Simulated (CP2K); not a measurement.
**revPBE-D3(BJ)/TZV2P-MOLOPT-PBE-GTH (core potential) run of CHFGaN (SMILES N#[C][GaH][F])**

Aim: the energy change on altering one bond length of CHFGaN at revPBE-D3(BJ)/TZV2P-MOLOPT-PBE-GTH (core potential), from 2 runs. 

The calculation is run with CP2K 2026.2.

## (1) The system as given

CHFGaN has 5 atoms, charge 0, and is taken as a singlet. As SMILES, `N#[C][GaH][F]`. Geometry: relaxed at PBE0-D4/def2-TZVP.

Bond lengths: N1–C2 1.152 Å, C2–Ga3 1.931 Å, Ga3–F4 1.741 Å, Ga3–H5 1.539 Å. Angles: N1–C2–Ga3 177.5°, C2–Ga3–F4 112.3°, C2–Ga3–H5 127.5°, F4–Ga3–H5 120.2°.

## (2) The energy at revPBE-D3(BJ)/TZV2P-MOLOPT-PBE-GTH (core potential)

molecule.xyz reads:

```xyz
5

N      1.214000    -1.657200     1.266000
C      0.641000    -0.864700     0.656300
Ga    -0.259700     0.519000    -0.345500
F     -1.724700    -0.053500    -1.092600
H      0.179200     1.982700    -0.525600
```

calc.inp reads:

```
&GLOBAL
   PROJECT_NAME calc
   RUN_TYPE ENERGY
   PRINT_LEVEL MEDIUM
&END GLOBAL

&FORCE_EVAL
   METHOD Quickstep
   &DFT
      BASIS_SET_FILE_NAME BASIS_MOLOPT_UZH
      POTENTIAL_FILE_NAME POTENTIAL_UZH
      CHARGE 0
      MULTIPLICITY 1
      &QS
         METHOD GPW
         EPS_DEFAULT 1.0E-10
      &END QS
      &MGRID
         CUTOFF 400
         REL_CUTOFF 50
         NGRIDS 4
      &END MGRID
      &POISSON
         PERIODIC NONE
         POISSON_SOLVER MULTIPOLE
      &END POISSON
      &SCF
         SCF_GUESS ATOMIC
         EPS_SCF 1.0E-06
         MAX_SCF 80
         ADDED_MOS 10
         &DIAGONALIZATION
            ALGORITHM STANDARD
         &END DIAGONALIZATION
         &MIXING
            METHOD BROYDEN_MIXING
            ALPHA 0.2
            NBUFFER 8
         &END MIXING
      &END SCF
      &XC
         &XC_FUNCTIONAL
            &PBE
               PARAMETRIZATION REVPBE
            &END PBE
         &END XC_FUNCTIONAL
         &VDW_POTENTIAL
            POTENTIAL_TYPE PAIR_POTENTIAL
            &PAIR_POTENTIAL
               TYPE DFTD3(BJ)
               PARAMETER_FILE_NAME dftd3.dat
               REFERENCE_FUNCTIONAL revPBE
               R_CUTOFF 15
            &END PAIR_POTENTIAL
         &END VDW_POTENTIAL
      &END XC
      &PRINT
         &MOMENTS
            PERIODIC F
            REFERENCE COM
            MAX_MOMENT 1
         &END MOMENTS
         &MO ON
            ENERGIES T
            OCCUPATION_NUMBERS T
            NDIGITS 6
            &EACH
               QS_SCF 0
            &END EACH
            ADD_LAST NUMERIC
         &END MO
         &HIRSHFELD OFF
         &END HIRSHFELD
      &END PRINT
   &END DFT
   &SUBSYS
      &CELL
         ABC [angstrom] 9.9 10.6 9.4
         PERIODIC NONE
      &END CELL
      &TOPOLOGY
         COORD_FILE_NAME molecule.xyz
         COORD_FILE_FORMAT XYZ
         &CENTER_COORDINATES
         &END CENTER_COORDINATES
      &END TOPOLOGY
      &KIND N
         BASIS_SET TZV2P-MOLOPT-PBE-GTH-q5
         POTENTIAL GTH-PBE-q5
      &END KIND
      &KIND C
         BASIS_SET TZV2P-MOLOPT-PBE-GTH-q4
         POTENTIAL GTH-PBE-q4
      &END KIND
      &KIND Ga
         BASIS_SET TZV2P-MOLOPT-PBE-GTH-q13
         POTENTIAL GTH-PBE-q13
      &END KIND
      &KIND F
         BASIS_SET TZV2P-MOLOPT-PBE-GTH-q7
         POTENTIAL GTH-PBE-q7
      &END KIND
      &KIND H
         BASIS_SET TZV2P-MOLOPT-PBE-GTH-q1
         POTENTIAL GTH-PBE-q1
      &END KIND
   &END SUBSYS
&END FORCE_EVAL
```

Started as:

```bash
$ OMP_NUM_THREADS=1 cp2k.psmp -i calc.inp > calc.out 2>&1
```

Standard output, cut to the lines that bear on the results:

```text
CP2K| version string:                                       CP2K version 2026.2
[...]
 GLOBAL| Method name                                                        CP2K
[...]
 GLOBAL| Run type                                                         ENERGY
[...]
 DFT| Spin restricted Kohn-Sham (RKS) calculation                            RKS
 DFT| Multiplicity                                                             1
[...]
 DFT| Charge                                                                   0
[...]
 FUNCTIONAL| PBE:
[...]
 QS| Method:                                                                 GPW
[...]
 QS| Density cutoff [a.u.]:                                                200.0
[...]
 QS| Relative density cutoff [a.u.]:                                        25.0
[...]
                             - Atoms:                                          5
[...]
                             - Spherical basis functions:                    142
[...]
 Number of electrons:                                                         30
[...]
     1 NoMix/Diag. 0.20E+00    0.9     1.31535122      -114.7111278809 -1.15E+02
[...]
    25 Broy./Diag. 0.20E+00    1.2     0.00000071      -115.1194980348 -2.76E-08
  *** SCF run converged in    25 steps ***
[...]
  Overlap energy of the core charge distribution:               0.00000778278854
  Self energy of the core charge distribution:               -201.23269176153522
  Core Hamiltonian energy:                                     59.15081123416537
  Hartree energy:                                              46.42369282724373
  Exchange-correlation energy:                                -19.45494635520498
  Dispersion energy:                                           -0.00637176221913
  Total energy:                                              -115.11949803476169
[...]
                     Mulliken Population Analysis
 #  Atom  Element  Kind  Atomic population                           Net charge
       1     N        1          5.542377                             -0.542377
       2     C        2          3.650911                              0.349089
       3     Ga       3         12.347438                              0.652562
       4     F        4          7.417289                             -0.417289
       5     H        5          1.041985                             -0.041985
 # Total charge                             30.000000                 -0.000000
[...]
  Dipole moment [Debye]
    X=  0.1256152E+00 Y=  0.3112747E+01 Z= -0.9035349E+00  Total=      3.2436630
 ENERGY| Total FORCE_EVAL ( QS ) energy [hartree]           -115.119498034761691
[...]
```

Wall time 29 s (1 thread of Arm Neoverse V2, shared host); peak memory 1.4 GiB.

## (3) The distorted shape, same level

molecule.xyz reads:

```xyz
5

N      1.148155    -1.876790     1.293019
C      0.575155    -1.084290     0.683319
Ga    -0.325545     0.299410    -0.318481
F     -1.790545    -0.273090    -1.065581
H      0.179200     1.982700    -0.525600
```

calc.inp reads:

```
&GLOBAL
  PROJECT_NAME calc
  RUN_TYPE ENERGY
  PRINT_LEVEL MEDIUM
&END GLOBAL
&FORCE_EVAL
  METHOD Quickstep
  &DFT
    BASIS_SET_FILE_NAME BASIS_MOLOPT_UZH
    POTENTIAL_FILE_NAME POTENTIAL_UZH
    CHARGE 0
    MULTIPLICITY 1
    &QS
      METHOD GPW
      EPS_DEFAULT 1.0E-10
    &END QS
    &MGRID
      CUTOFF 400
      REL_CUTOFF 50
      NGRIDS 4
    &END MGRID
    &POISSON
      PERIODIC NONE
      POISSON_SOLVER MULTIPOLE
    &END POISSON
    &SCF
      SCF_GUESS ATOMIC
      EPS_SCF 1.0E-06
      MAX_SCF 30
      &OT ON
        MINIMIZER DIIS
        PRECONDITIONER FULL_ALL
      &END OT
      &OUTER_SCF
        EPS_SCF 1.0E-06
        MAX_SCF 5
      &END OUTER_SCF
    &END SCF
    &XC
      &XC_FUNCTIONAL
        &PBE
          PARAMETRIZATION REVPBE
        &END PBE
      &END XC_FUNCTIONAL
      &VDW_POTENTIAL
        POTENTIAL_TYPE PAIR_POTENTIAL
        &PAIR_POTENTIAL
          TYPE DFTD3(BJ)
          PARAMETER_FILE_NAME dftd3.dat
          REFERENCE_FUNCTIONAL revPBE
          R_CUTOFF 15
        &END PAIR_POTENTIAL
      &END VDW_POTENTIAL
    &END XC
    &PRINT
      &MOMENTS
        PERIODIC F
        REFERENCE COM
        MAX_MOMENT 1
      &END MOMENTS
      &MO_CUBES
        NLUMO 5
        NHOMO -1
        WRITE_CUBE F
      &END MO_CUBES
      &HIRSHFELD OFF
      &END HIRSHFELD
    &END PRINT
  &END DFT
  &SUBSYS
    &CELL
      ABC [angstrom] 9.9 10.9 9.4
      PERIODIC NONE
    &END CELL
    &TOPOLOGY
      COORD_FILE_NAME molecule.xyz
      COORD_FILE_FORMAT XYZ
      &CENTER_COORDINATES
      &END CENTER_COORDINATES
    &END TOPOLOGY
    &KIND N
      BASIS_SET TZV2P-MOLOPT-PBE-GTH-q5
      POTENTIAL GTH-PBE-q5
    &END KIND
    &KIND C
      BASIS_SET TZV2P-MOLOPT-PBE-GTH-q4
      POTENTIAL GTH-PBE-q4
    &END KIND
    &KIND Ga
      BASIS_SET TZV2P-MOLOPT-PBE-GTH-q13
      POTENTIAL GTH-PBE-q13
    &END KIND
    &KIND F
      BASIS_SET TZV2P-MOLOPT-PBE-GTH-q7
      POTENTIAL GTH-PBE-q7
    &END KIND
    &KIND H
      BASIS_SET TZV2P-MOLOPT-PBE-GTH-q1
      POTENTIAL GTH-PBE-q1
    &END KIND
  &END SUBSYS
&END FORCE_EVAL
```

Started as:

```bash
$ OMP_NUM_THREADS=1 cp2k.psmp -i calc.inp > calc.out 2>&1
```

Standard output, cut to the lines that bear on the results:

```text
CP2K| version string:                                       CP2K version 2026.2
[...]
 GLOBAL| Method name                                                        CP2K
[...]
 GLOBAL| Run type                                                         ENERGY
[...]
 DFT| Spin restricted Kohn-Sham (RKS) calculation                            RKS
 DFT| Multiplicity                                                             1
[...]
 DFT| Charge                                                                   0
[...]
 FUNCTIONAL| PBE:
[...]
 QS| Method:                                                                 GPW
[...]
 QS| Density cutoff [a.u.]:                                                200.0
[...]
 QS| Relative density cutoff [a.u.]:                                        25.0
[...]
                             - Atoms:                                          5
[...]
                             - Spherical basis functions:                    142
[...]
 Number of electrons:                                                         30
[...]
     1 OT DIIS     0.15E+00    1.1     0.11847558      -112.9193881331 -1.13E+02
[...]
    25 OT DIIS     0.15E+00    1.1     0.00000095      -115.1076186820 -2.06E-10
  *** SCF run converged in    25 steps ***
[...]
  Overlap energy of the core charge distribution:               0.00000760579060
  Self energy of the core charge distribution:               -201.23269176153522
  Core Hamiltonian energy:                                     59.07163889494385
  Hartree energy:                                              46.47710281217648
  Exchange-correlation energy:                                -19.41736208405212
  Dispersion energy:                                           -0.00631414934064
  Total energy:                                              -115.10761868201708
[...]
  Dipole moment [Debye]
    X=  0.7985395E-01 Y=  0.2830723E+01 Z= -0.8457413E+00  Total=      2.9554440
[...]
 WARNING : did not converge in ot_eigensolver
 number of iterations          299  exceeded maximum
 current gradient / target gradient   1.4234367020722366E-004  /    1.0000000000000001E-005
[...]
 HOMO - LUMO gap [eV] :    5.124272
 ENERGY| Total FORCE_EVAL ( QS ) energy [hartree]           -115.107618682017076
[...]
```

It took 29 s on 1 thread of Arm Neoverse V2, shared host; peak memory 0.81 GiB.

## (4) Outcome

Level: revPBE-D3(BJ)/TZV2P-MOLOPT-PBE-GTH (core potential).

| quantity | value |
| --- | --- |
| first shape: total energy | -115.11950 Eh |
| first shape: dipole moment | 3.24 D |
| first shape: HOMO energy | -8.48 eV |
| first shape: LUMO energy | -3.26 eV |
| first shape: HOMO–LUMO gap | 5.21 eV |
| first shape: dispersion energy | -16.73 kJ/mol |
| distorted shape: total energy | -115.10762 Eh |
| distorted shape: dipole moment | 2.96 D |
| distorted shape: HOMO energy | -8.41 eV |
| distorted shape: LUMO energy | -3.29 eV |
| distorted shape: HOMO–LUMO gap | 5.12 eV |
| distorted shape: dispersion energy | -16.58 kJ/mol |
| energy change with the Ga3–H5 bond stretched from 1.539 to 1.770 Å | 0.323 eV |

What this shows: With the Ga3–H5 bond stretched from 1.539 to 1.770 Å the energy rises by 0.32 eV (31.2 kJ/mol). The first shape isn't relaxed at this level, so the change isn't measured from a minimum.
